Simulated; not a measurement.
# Li2Cu: what a guessed cell relaxes into, part 3 of 3

The task: take a trial cell of Li2Cu to zero force and stress.

DFT PBE, scalar-relativistic, plane waves, PAW.

## (4) Full relaxation

The end of the coarse run is made exact in the group found at a tolerance of 0.06 Å and reduced to its primitive cell.

File input.yaml:

```yaml
crystal:
  lattice:
    - [0.0, 4.6561053681, 4.6561053681]
    - [4.6561053681, 0.0, 4.6561053681]
    - [4.6561053681, 4.6561053681, 0.0]
  atoms:
    - { symbol: Li, position: [0.5, 0.0, 0.0] }
    - { symbol: Li, position: [0.0, 0.5, 0.5] }
    - { symbol: Li, position: [0.0, 0.5, 0.0] }
    - { symbol: Li, position: [0.5, 0.0, 0.5] }
    - { symbol: Li, position: [0.0, 0.0, 0.5] }
    - { symbol: Li, position: [0.5, 0.5, 0.0] }
    - { symbol: Cu, position: [0.25, 0.25, 0.25] }
    - { symbol: Cu, position: [0.75, 0.75, 0.75] }
    - { symbol: Cu, position: [0.5, 0.5, 0.5] }
basis:
  ecutwfc: 420
kpoints:
  mp_grid: { grid: [8, 8, 8] }
hamiltonian:
  xc: pbe
scf:
  occupations: { method: gaussian, width: 0.1 }
output:
  forces: true
  stress: true
  eigenvalues: true
  write_density: true
  write_potential: true
  elf: true
  volumetric_format: npy
relax:
  adjacent_minimum: "off"
  f_tol: 0.01
  max_steps: 80
  cell: { stress_tol: 0.05 }
```

Launch:

```bash
> dft run input.yaml --threads 1 --pin off --max-ram 2048MiB --backend cpu --events-out ev --progress --plain --runs-dir out
```

The log of the run:

```text
Warning: RAYON_NUM_THREADS=1 ignored (pool sized by the plan → 1); use --threads N
Engine: dft, x86_64-unknown-linux-gnu
Pseudopotentials: kind: paw
Pseudopotential: Li, paw, valence charge 3, recommended cutoff 420 eV (normal), Li.paw
Pseudopotential: Cu, paw, valence charge 19, recommended cutoff 420 eV (normal), Cu.paw
Functional definition: PBE
  parameter kappa = 0.804
  parameter beta = 0.06672455060314922
  exchange = pbe_x(kappa = kappa, mu = beta*pi^2/3)
  correlation = pbe_c(beta = beta)
Crystal: 9 atoms, lattice volume = 201.882 Å³
Basis set: ecut = 420 eV, 3839 PW (Γ), exchange–correlation on 90×90×90 points (8 copies of the dense FFT grid, shifted against one another)
Bands: 47, of which v1, the nominal top of the filled ones, is band 38 counted from 1 (37 counted from 0)
Symmetry: 48 space group operations
Space group: Fm-3m (ITA 225), of the structure as read, at distance tolerance 5.9e-5 Å
k-points: 29 of 512
Non-local potential: Li, projectors of the file, l = 0: 3, l = 1: 2, l = 2: 1
Non-local potential: Cu, projectors of the file, l = 0: 3, l = 1: 2, l = 2: 3, l = 3: 1
PAW form: soft (Blöchl's): semilocal exchange-correlation on the pseudo side does not see the compensation charge
PAW one-centre angular grid: Li, 110 points (default); XC on 64 Gauss nodes
PAW one-centre angular grid: Cu, 590 points (default); XC on 64 Gauss nodes
Initial density: superposition of atomic densities (neutral atoms: chi_scale 0, normalization atom), corrected by the library's trained network
Initial wavefunctions: pseudopotential atomic-orbital guess
Functional: x = pbe(κ = 0.804, μ = 0.2195149727645171), c = pbe(β = 0.06672455060314922)
SCF iter   1: F=—  HF=-21100.100346 eV  |F-HF|=—  |Δ(HF+E_count)|=         —  Δρ=2.19e-3  dr2=2.95e-2  ethr=1.77e-3  ⟨swp⟩=9.0  Hψ=5858  notcnv=0  defer=1
preconditioner: auto → LDOS  [metal: Δε(μ)=0.018 eV  Ē_g=4.977 eV  σ=0.100 eV  W_gap=0.10  n_scr=50 (ndim 8)  ℏωp=16.3 eV  f_vac=0.103  D(μ)=5.03/eV (n_scr^D=26)  β→1.0]
SCF iter   2: F=—  HF=-21100.098658 eV  |F-HF|=—  |Δ(HF+E_count)|=   1.69e-3  Δρ=2.47e-3  dr2=1.13e-2  ethr=3.93e-5  ⟨swp⟩=2.0  Hψ=2143  notcnv=0  defer=1
SCF iter   3: F=—  HF=-21100.112197 eV  |F-HF|=—  |Δ(HF+E_count)|=   1.35e-2  Δρ=7.58e-3  dr2=6.94e-2  ethr=1.50e-5  ⟨swp⟩=2.0  Hψ=2530  notcnv=0  defer=1  recentre
SCF iter   4: F=—  HF=-21100.096884 eV  |F-HF|=—  |Δ(HF+E_count)|=   1.53e-2  Δρ=5.68e-4  dr2=5.51e-4  ethr=1.50e-5  ⟨swp⟩=2.0  Hψ=2696  notcnv=0  defer=1
SCF iter   5: F=—  HF=-21100.097335 eV  |F-HF|=—  |Δ(HF+E_count)|=   4.50e-4  Δρ=1.24e-3  dr2=2.07e-3  ethr=7.35e-7  ⟨swp⟩=2.0  Hψ=2302  notcnv=0  defer=1
SCF iter   6: F=—  HF=-21100.097028 eV  |F-HF|=—  |Δ(HF+E_count)|=   3.07e-4  Δρ=1.06e-4  dr2=1.68e-5  ethr=7.35e-7  ⟨swp⟩=2.0  Hψ=2279  notcnv=0  defer=1
SCF iter   7: F=—  HF=-21100.097090 eV  |F-HF|=—  |Δ(HF+E_count)|=   6.25e-5  Δρ=2.82e-5  dr2=1.06e-6  ethr=2.24e-8  ⟨swp⟩=2.0  Hψ=1841  notcnv=0  defer=1
SCF iter   8: F=-21100.097090 eV  HF=-21100.097090 eV  |F-HF|=5.64e-8  |Δ(HF+E_count)|=   7.92e-8  Δρ=6.82e-6  dr2=8.25e-8  ethr=1.33e-10  ⟨swp⟩=11.4  Hψ=9348  notcnv=0
SCF 1 converged in 8 iterations: F = -21100.097090 eV  dr2 = 8.25e-8
relax step   1: F+E_penalty+E_count = -21100.09709015 eV  Δ(F+E_penalty+E_count) = +0.000e0 eV  max|allowed force component| = 4.273e-18 eV/Å  Δτ_max = 0.0000 Å  P = +0.385 GPa  Ω = 201.882 Å³  (8 SCF iters, dr2 threshold 1.00e-7 eV, accepted)
Crystal: 9 atoms, lattice volume = 203.791 Å³
Basis set: ecut = 420 eV, 3943 PW (Γ), exchange–correlation on 90×90×90 points (8 copies of the dense FFT grid, shifted against one another)
Initial density: handed on by an earlier stage of this run
Initial wavefunctions: those handed on with the density
iter 1 solved again at ethr=4.66e-6 eV; its pass at ethr=3.10e-3 eV (dr2=3.50e-3 eV) is discarded
SCF iter   1: F=—  HF=-21100.101169 eV  |F-HF|=—  |Δ(HF+E_count)|=         —  Δρ=1.38e-3  dr2=3.81e-3  ethr=4.66e-6  ⟨swp⟩=2.4  Hψ=5589  notcnv=0
preconditioner: auto → LDOS  [metal: Δε(μ)=0.015 eV  Ē_g=4.998 eV  σ=0.100 eV  W_gap=0.08  n_scr=50 (ndim 8)  ℏωp=16.2 eV  f_vac=0.093  D(μ)=5.08/eV (n_scr^D=26)  β→1.0]
SCF iter   2: F=—  HF=-21100.107109 eV  |F-HF|=—  |Δ(HF+E_count)|=   5.94e-3  Δρ=5.34e-3  dr2=3.83e-2  ethr=4.66e-6  ⟨swp⟩=2.0  Hψ=2449  notcnv=0  recentre
SCF iter   3: F=—  HF=-21100.100603 eV  |F-HF|=—  |Δ(HF+E_count)|=   6.51e-3  Δρ=6.00e-4  dr2=7.26e-4  ethr=4.66e-6  ⟨swp⟩=2.0  Hψ=2390  notcnv=0
SCF iter   4: F=—  HF=-21100.100503 eV  |F-HF|=—  |Δ(HF+E_count)|=   9.95e-5  Δρ=2.39e-4  dr2=8.92e-5  ethr=9.69e-7  ⟨swp⟩=2.0  Hψ=1748  notcnv=0
SCF iter   5: F=—  HF=-21100.100541 eV  |F-HF|=—  |Δ(HF+E_count)|=   3.81e-5  Δρ=8.29e-5  dr2=1.33e-5  ethr=1.19e-7  ⟨swp⟩=2.0  Hψ=1730  notcnv=0
SCF iter   6: F=—  HF=-21100.100545 eV  |F-HF|=—  |Δ(HF+E_count)|=   3.56e-6  Δρ=1.30e-5  dr2=5.83e-7  ethr=1.77e-8  ⟨swp⟩=2.0  Hψ=1838  notcnv=0
SCF iter   7: F=-21100.100545 eV  HF=-21100.100545 eV  |F-HF|=8.71e-8  |Δ(HF+E_count)|=   2.39e-7  Δρ=7.50e-6  dr2=1.26e-7  ethr=4.94e-10  ⟨swp⟩=10.1  Hψ=8343  notcnv=0
SCF 2 converged in 7 iterations: F = -21100.100545 eV  dr2 = 1.26e-7
relax step   2: F+E_penalty+E_count = -21100.10054493 eV  Δ(F+E_penalty+E_count) = -3.455e-3 eV  max|allowed force component| = 2.107e-17 eV/Å  Δτ_max = 0.0000 Å  P = +0.227 GPa  Ω = 203.791 Å³  energy of the carried Pulay correction = -1.856e-4 eV  (7 SCF iters, dr2 threshold 3.70e-7 eV, accepted)
Crystal: 9 atoms, lattice volume = 206.610 Å³
Basis set: ecut = 420 eV, 4015 PW (Γ), exchange–correlation on 90×90×90 points (8 copies of the dense FFT grid, shifted against one another)
iter 1 solved again at ethr=1.07e-5 eV; its pass at ethr=3.10e-3 eV (dr2=7.99e-3 eV) is discarded
SCF iter   1: F=—  HF=-21100.103695 eV  |F-HF|=—  |Δ(HF+E_count)|=         —  Δρ=1.99e-3  dr2=8.12e-3  ethr=1.07e-5  ⟨swp⟩=1.0  Hψ=5889  notcnv=0
preconditioner: auto → LDOS  [metal: Δε(μ)=0.007 eV  Ē_g=4.962 eV  σ=0.100 eV  W_gap=0.04  n_scr=50 (ndim 8)  ℏωp=16.1 eV  f_vac=0.095  D(μ)=5.11/eV (n_scr^D=26)  β→1.0]
SCF iter   2: F=—  HF=-21100.116574 eV  |F-HF|=—  |Δ(HF+E_count)|=   1.29e-2  Δρ=7.86e-3  dr2=8.43e-2  ethr=1.07e-5  ⟨swp⟩=2.0  Hψ=2645  notcnv=0  recentre
SCF iter   3: F=—  HF=-21100.102519 eV  |F-HF|=—  |Δ(HF+E_count)|=   1.41e-2  Δρ=8.92e-4  dr2=1.63e-3  ethr=1.07e-5  ⟨swp⟩=2.0  Hψ=2622  notcnv=0  defer=5
SCF iter   4: F=—  HF=-21100.102307 eV  |F-HF|=—  |Δ(HF+E_count)|=   2.12e-4  Δρ=3.46e-4  dr2=1.94e-4  ethr=2.17e-6  ⟨swp⟩=2.0  Hψ=1436  notcnv=0  defer=5
SCF iter   5: F=—  HF=-21100.102258 eV  |F-HF|=—  |Δ(HF+E_count)|=   4.86e-5  Δρ=1.18e-4  dr2=2.81e-5  ethr=2.59e-7  ⟨swp⟩=2.0  Hψ=1731  notcnv=0  defer=5
SCF iter   6: F=—  HF=-21100.102313 eV  |F-HF|=—  |Δ(HF+E_count)|=   5.50e-5  Δρ=1.63e-5  dr2=1.06e-6  ethr=3.75e-8  ⟨swp⟩=2.0  Hψ=1839  notcnv=0  defer=5
SCF iter   7: F=—  HF=-21100.102314 eV  |F-HF|=—  |Δ(HF+E_count)|=   4.86e-7  Δρ=9.99e-6  dr2=2.27e-7  ethr=1.42e-9  ⟨swp⟩=2.0  Hψ=1841  notcnv=0  defer=5
SCF iter   8: F=-21100.102314 eV  HF=-21100.102314 eV  |F-HF|=1.49e-8  |Δ(HF+E_count)|=   2.59e-8  Δρ=2.99e-6  dr2=1.32e-8  ethr=1.72e-10  ⟨swp⟩=10.9  Hψ=8041  notcnv=0
SCF 3 converged in 8 iterations: F = -21100.102314 eV  dr2 = 1.32e-8
relax step   3: F+E_penalty+E_count = -21100.10231394 eV  Δ(F+E_penalty+E_count) = -1.769e-3 eV  max|allowed force component| = 1.131e-17 eV/Å  Δτ_max = 0.0000 Å  P = +0.007 GPa  Ω = 206.610 Å³  energy of the carried Pulay correction = -4.565e-4 eV  (8 SCF iters, dr2 threshold 1.29e-7 eV, accepted)
Initial wavefunctions: pseudopotential atomic-orbital guess (no wavefunctions were taken with the density)
iter 1 solved again at ethr=5.49e-7 eV; its pass at ethr=3.10e-3 eV (dr2=4.11e-4 eV) is discarded
SCF iter   1: F=—  HF=-21100.098697 eV  |F-HF|=—  |Δ(HF+E_count)|=         —  Δρ=2.59e-4  dr2=8.94e-6  ethr=5.49e-7  ⟨swp⟩=3.2  Hψ=8660  notcnv=0
preconditioner: auto → LDOS  [metal: Δε(μ)=0.006 eV  Ē_g=4.930 eV  σ=0.100 eV  W_gap=0.03  n_scr=50 (ndim 8)  ℏωp=16.1 eV  f_vac=0.094  D(μ)=5.10/eV (n_scr^D=26)  β→1.0]
SCF iter   2: F=—  HF=-21100.102797 eV  |F-HF|=—  |Δ(HF+E_count)|=   4.10e-3  Δρ=3.69e-5  dr2=3.18e-6  ethr=1.19e-8  ⟨swp⟩=3.0  Hψ=2192  notcnv=0
SCF iter   3: F=—  HF=-21100.102735 eV  |F-HF|=—  |Δ(HF+E_count)|=   6.15e-5  Δρ=7.75e-5  dr2=9.23e-6  ethr=4.23e-9  ⟨swp⟩=2.0  Hψ=2390  notcnv=0  recentre
SCF iter   4: F=—  HF=-21100.102707 eV  |F-HF|=—  |Δ(HF+E_count)|=   2.85e-5  Δρ=2.70e-5  dr2=7.42e-7  ethr=4.23e-9  ⟨swp⟩=2.0  Hψ=2156  notcnv=0
SCF iter   5: F=—  HF=-21100.102738 eV  |F-HF|=—  |Δ(HF+E_count)|=   3.09e-5  Δρ=3.97e-5  dr2=2.01e-6  ethr=9.89e-10  ⟨swp⟩=2.1  Hψ=2086  notcnv=0  recentre
SCF iter   6: F=—  HF=-21100.102739 eV  |F-HF|=—  |Δ(HF+E_count)|=   1.56e-6  Δρ=1.06e-5  dr2=4.55e-7  ethr=9.89e-10  ⟨swp⟩=2.0  Hψ=2435  notcnv=0
SCF iter   7: F=—  HF=-21100.102739 eV  |F-HF|=—  |Δ(HF+E_count)|=   9.55e-8  Δρ=1.51e-6  dr2=5.32e-9  ethr=6.07e-10  ⟨swp⟩=2.0  Hψ=1930  notcnv=0
SCF iter   8: F=—  HF=-21100.102739 eV  |F-HF|=—  |Δ(HF+E_count)|=   1.39e-8  Δρ=3.44e-7  dr2=3.46e-10  ethr=7.10e-12  ⟨swp⟩=2.0  Hψ=1934  notcnv=0
SCF iter   9: F=-21100.102739 eV  HF=-21100.102739 eV  |F-HF|=3.64e-12  |Δ(HF+E_count)|=  7.64e-10  Δρ=8.33e-8  dr2=6.64e-11  ethr=1.00e-12  ⟨swp⟩=5.9  Hψ=5645  notcnv=0
SCF 4 converged in 9 iterations: F = -21100.102739 eV  dr2 = 6.64e-11
relax step   4: F+E_penalty+E_count = -21100.10273944 eV  Δ(F+E_penalty+E_count) = -4.255e-4 eV  max|allowed force component| = 8.802e-18 eV/Å  Δτ_max = 0.0000 Å  P = +0.004 GPa  Ω = 206.610 Å³  stress off target by 4.01e-3 GPa  SCF on the basis re-selected at this cell (its energy is not comparable with the rows above)  (9 SCF iters)
basis re-selected at this cell: Δ(F+E_penalty+E_count) = -4.255e-4 eV, ΔP = -0.003 GPa vs the last step (what re-selecting the basis moved, of the pressure what is left beyond the Pulay correction that the steps carried, after the strain that the cell walked since its last selection, with what the two solves' SCF thresholds leave and, on support functions, any second-order correction that the steps lacked; it is no measure of the basis error at this ecutwfc). This SCF's stress stands 4.01e-3 GPa from its target on what of the cell is left free (relax.cell.stress_tol is 5.00e-2 GPa) and its largest allowed force component is 8.80e-18 eV/Å (relax.f_tol is 1.00e-2 eV/Å): within both
SCF converged after 9 iterations
Free energy (F): -21100.102739 eV
Harris-Foulkes:  -21100.102739 eV  (|F-HF|=3.64e-12)
Internal energy: -21100.077241 eV  (E = F + TS)
E sigma→0 (E₀):  -21100.089990 eV
Entropy (-TS):   -0.025498 eV (-2.833 meV/atom)
Fermi energy:    2.590354 eV
--- Per-component energies (eV) ---
  E_band       = -2386.598767
  E_kinetic    = 1030.842531
  E_local      = -20722.004675  (includes V_loc(G=0)·N_el)
  E_nonlocal   = 987.051628
  E_hartree    = 9099.211228
  E_xc         = -323.090689
  E_vxc        = -416.020637  (∫ρ·V_xc dr)
  E_paw        = -5132.465408  (= ΣΔE_a)
  E_vpaw       = -1464.891791  (= ΣTr[D̂ρ^β])
  E_aug_tail   = 0.001045  (compensation charges beyond the density's cutoff)
  E_ewald      = -6039.622901
  E_smearing   = -0.025498  (= −TS)
  E_closure    = -0.000000  (closes the sum)
  Σ components = -21100.102739   (vs F -21100.102739, Δ=0.00e0)
--- Forces (eV/Å), atoms counted from 1 ---
  atom   1  Li     0.00000000     0.00000000    -0.00000000
  atom   2  Li     0.00000000     0.00000000     0.00000000
  atom   3  Li    -0.00000000    -0.00000000    -0.00000000
  atom   4  Li     0.00000000    -0.00000000     0.00000000
  atom   5  Li     0.00000000    -0.00000000     0.00000000
  atom   6  Li     0.00000000    -0.00000000    -0.00000000
  atom   7  Cu     0.00000000    -0.00000000     0.00000000
  atom   8  Cu     0.00000000     0.00000000    -0.00000000
  atom   9  Cu     0.00000000    -0.00000000     0.00000000
  max |Σ_I F_I| component: 9.25e-18 eV/Å
--- Stress (GPa, compression-positive) ---
        0.004013      -0.000000      -0.000000
       -0.000000       0.004013      -0.000000
       -0.000000      -0.000000       0.004013
  P = ⅓ Tr σ = 0.0040 GPa (0.040 kbar)
--- Band table (eV; the first three rows and the last of 29) ---
  k-point 0: bands = ["-109.9986", "-109.9986", "-108.9443", "-67.3888", "-67.3888", "-67.3888", "-67.3888", "-67.3888", "-67.3888", "-66.3443", "-66.3443", "-66.3443", "-44.0023", "-43.9969", "-43.9969", "-43.9969", "-43.9949", "-43.9949", "-1.8629", "-0.3952", "-0.3952", "-0.3952", "-0.3946", "-0.3912", "-0.3912", "-0.3304", "-0.3304", "-0.2217", "-0.2217", "-0.2217", "0.8145", "0.8145", "0.8145", "0.8687", "0.8687", "2.6241", "3.0785", "3.0785", "3.0785", "3.8856", "3.8856", "3.8856", "3.9049", "3.9049", "3.9049", "5.8723", "7.4411"]
  k-point 1: bands = ["-109.9986", "-109.9986", "-108.9443", "-67.3888", "-67.3888", "-67.3888", "-67.3888", "-67.3888", "-67.3888", "-66.3443", "-66.3443", "-66.3443", "-44.0021", "-43.9971", "-43.9968", "-43.9968", "-43.9950", "-43.9950", "-1.8067", "-0.4306", "-0.3934", "-0.3890", "-0.3890", "-0.3864", "-0.3864", "-0.3324", "-0.3324", "-0.2262", "-0.2262", "-0.2261", "0.8153", "0.8153", "0.8342", "0.8663", "0.8663", "2.0745", "3.0140", "3.0140", "3.2288", "3.6119", "3.6189", "3.6189", "4.3004", "4.3004", "4.6741", "6.2299", "7.4966"]
  k-point 2: bands = ["-109.9986", "-109.9986", "-108.9443", "-67.3888", "-67.3888", "-67.3888", "-67.3888", "-67.3888", "-67.3888", "-66.3443", "-66.3443", "-66.3443", "-44.0015", "-43.9977", "-43.9966", "-43.9966", "-43.9952", "-43.9952", "-1.6435", "-0.5431", "-0.3840", "-0.3818", "-0.3818", "-0.3631", "-0.3631", "-0.3383", "-0.3383", "-0.2412", "-0.2399", "-0.2399", "0.8162", "0.8162", "0.8616", "0.8616", "0.8659", "1.4751", "2.7246", "2.8775", "2.8775", "3.4488", "3.4488", "4.1683", "4.8195", "4.8195", "5.6966", "7.0859", "7.4397"]
  k-point 28: bands = ["-109.9986", "-109.9986", "-108.9443", "-67.3889", "-67.3889", "-67.3888", "-67.3888", "-67.3888", "-67.3888", "-66.3443", "-66.3443", "-66.3443", "-43.9990", "-43.9990", "-43.9969", "-43.9969", "-43.9955", "-43.9955", "-0.8251", "-0.8251", "-0.5400", "-0.3826", "-0.3826", "-0.3539", "-0.3330", "-0.3330", "-0.2797", "-0.2797", "-0.2536", "-0.2421", "0.2498", "0.8017", "0.8368", "0.8582", "0.8735", "0.8735", "1.4903", "2.8773", "2.8773", "4.1314", "4.4244", "4.4884", "4.5189", "6.8082", "6.8082", "7.2158", "7.8503"]
--- Relaxed structure (3 steps of the walk, 3 accepted, 1 SCFs on fresh bases) ---
  F+E_penalty+E_count = -21100.10273944 eV   max|allowed force component| = 8.802e-18 eV/Å   (the final SCF, on the basis selected at the relaxed cell)
  cell:  # Å, volume = 206.6100 Å³
    - [-2.547686016447794e-35, 4.692170208158146, 4.692170208158146]
    - [4.692170208158146, -1.8311493243218523e-34, 4.692170208158146]
    - [4.692170208158146, 4.692170208158146, 2.7546855052841785e-34]
  atoms:
    - { symbol: Li, position: [0.5, 0.0, 0.0] }
    - { symbol: Li, position: [0.0, 0.5, 0.5] }
    - { symbol: Li, position: [0.0, 0.5, 0.0] }
    - { symbol: Li, position: [0.5, 0.0, 0.5] }
    - { symbol: Li, position: [2.3198688094736928e-35, 2.3198688094736928e-35, 0.5] }
    - { symbol: Li, position: [0.5, 0.5, 0.0] }
    - { symbol: Cu, position: [0.25, 0.25, 0.25] }
    - { symbol: Cu, position: [0.7499999999999999, 0.7499999999999999, 0.7499999999999999] }
    - { symbol: Cu, position: [0.5, 0.5, 0.5] }
```

It took 66 s on 1 thread of Intel Xeon Platinum 8259CL at 2.50GHz (Skylake/Cascade Lake), shared host; peak memory 0.64 GiB.

Relaxation path:

```csv
step,E - E(step 1) (eV/cell),largest force component (eV/Å),pressure (GPa),volume (Å³)
1,0.0000,0.0000,0.38,201.88
2,-0.0035,0.0000,0.23,203.79
3,-0.0052,0.0000,0.01,206.61
4,-0.0056,0.0000,0.00,206.61
```

Step 1 is the start. Step 4 repeats the geometry before it on a plane-wave basis chosen anew for that cell, so its energy need not be comparable with the rows above.

Lengths and angles in the start's conventional setting:

|  | before | after | change |
| --- | --- | --- | --- |
| a (Å) | 9.312 | 9.384 | +0.8 % |
| b (Å) | 9.312 | 9.384 | +0.8 % |
| c (Å) | 9.312 | 9.384 | +0.8 % |
| volume (Å³/atom) | 22.43 | 22.96 | +2.3 % |
| shortest distance (Å) | 2.328 | 2.346 | +0.8 % |
| space group (0.01 Å) | Fm-3m | Fm-3m | same |

The run keeps the 48 symmetry operations of the start, so it could not have lowered the symmetry.

The maps below are laid out on this run's own conventional cell (a, b, c = 9.384, 9.384, 9.384 Å).

Density in a lattice plane of the grid's cell (edges 9.38 and 9.38 Å, at 0.250 of the third edge), which holds Li and Cu.

Values in e/Å³, 12 rows by 12 columns:
```
 0.03  0.04  0.07  0.13  0.07  0.03  0.03  0.04  0.07  0.13  0.07  0.03
 0.06  0.07  0.26  1.19  0.24  0.07  0.06  0.07  0.26  1.19  0.24  0.07
 9.47  0.13  1.19 67.99  1.19  0.13  9.46  0.13  1.19 67.99  1.19  0.13
 0.06  0.07  0.24  1.19  0.26  0.07  0.06  0.07  0.24  1.19  0.26  0.07
 0.03  0.03  0.07  0.13  0.07  0.04  0.03  0.03  0.07  0.13  0.07  0.04
 0.03  0.03  0.06  9.47  0.06  0.03  0.03  0.03  0.06  9.46  0.06  0.03
 0.03  0.04  0.07  0.13  0.07  0.03  0.03  0.04  0.07  0.13  0.07  0.03
 0.06  0.07  0.26  1.19  0.24  0.07  0.06  0.07  0.26  1.19  0.24  0.07
 9.46  0.13  1.19 67.99  1.19  0.13  9.47  0.13  1.19 67.99  1.19  0.13
 0.06  0.07  0.24  1.19  0.26  0.07  0.06  0.07  0.24  1.19  0.26  0.07
 0.03  0.03  0.07  0.13  0.07  0.04  0.03  0.03  0.07  0.13  0.07  0.04
 0.03  0.03  0.06  9.46  0.06  0.03  0.03  0.03  0.06  9.47  0.06  0.03
```
Columns run along the first of these edges and rows up along the second, over one cell in 12 and 12 even steps from the bottom left corner. Atoms in the plane (fractional): Li at (0.00, 0.25), Li at (0.50, 0.75), Li at (0.00, 0.75), Li at (0.50, 0.25), Li at (0.25, 1.00), Li at (0.75, 0.50), Li at (0.25, 0.50), Li at (0.75, 0.00), Cu at (0.25, 0.25), Cu at (0.75, 0.75), Cu at (0.25, 0.75), Cu at (0.75, 0.25).

ELF in the same plane.

Ten even steps from ' ' (0.01) to '@' (1.00):
```
::::::..  ..++..  ..::::::::::..  ..++..  ..::::
..::------::..::------::..::------::..::------::
    ::==::::::::::==::      ::==::::::::::==::  
**::  --..::==::..--  ..**::  --..::==::..--  ..
@@%%  ::::++@@++::::  %%@@%%  ::::++@@++::::  %%
**..  --..::==::..--  ::**..  --..::==::..--  ::
    ::==::::::::::==::      ::==::::::::::==::  
..::------::..::------::..::------::..::------::
::::::..  ..++..  ..::::::::::..  ..++..  ..::::
::::::    @@@@@@    ::::::::::    @@@@@@    ::::
::::::..  ..++..  ..::::::::::..  ..++..  ..::::
..::------::..::------::..::------::..::------::
    ::==::::::::::==::      ::==::::::::::==::  
**::  --..::==::..--  ..**::  --..::==::..--  ..
@@%%  ::::++@@++::::  %%@@%%  ::::++@@++::::  %%
**..  --..::==::..--  ::**..  --..::==::..--  ::
    ::==::::::::::==::      ::==::::::::::==::  
..::------::..::------::..::------::..::------::
::::::..  ..++..  ..::::::::::..  ..++..  ..::::
::::::    @@@@@@    ::::::::::    @@@@@@    ::::
```
Columns run along the first of these edges and rows up along the second, over one cell in 24 and 20 even steps from the bottom left corner. Atoms in the plane (fractional): Li at (0.00, 0.25), Li at (0.50, 0.75), Li at (0.00, 0.75), Li at (0.50, 0.25), Li at (0.25, 1.00), Li at (0.75, 0.50), Li at (0.25, 0.50), Li at (0.75, 0.00), Cu at (0.25, 0.25), Cu at (0.75, 0.75), Cu at (0.25, 0.75), Cu at (0.75, 0.25).

Both are smooth fields of the valence electrons: close to the nuclei they are not physical.

Outside the cores ELF peaks at 0.45 between the atoms, 1.7 Å from Cu.

## (5) Summary of results

What follows sums up all 3 parts. Changes of volume or cell count from the first structure of part 1.

| quantity | value |
| --- | --- |
| symmetry at the end (tolerance 0.05 Å) | space group Fm-3m (No. 225) |
| conventional cell | a = 9.384 Å, b = 9.384 Å, c = 9.384 Å, α = 90.00°, β = 90.00°, γ = 90.00° |
| volume | 22.96 Å³/atom |
| energy over the elements | +0.39 eV/atom |
| gap on the mesh | none (metal) |

The space group Fm-3m (No. 225) is kept, and the volume per atom grows by 86.6 % from the first guess. With a positive formation energy it can't be a ground state. No finished test with a distortion of lower symmetry is shown, so the end may be a saddle point.
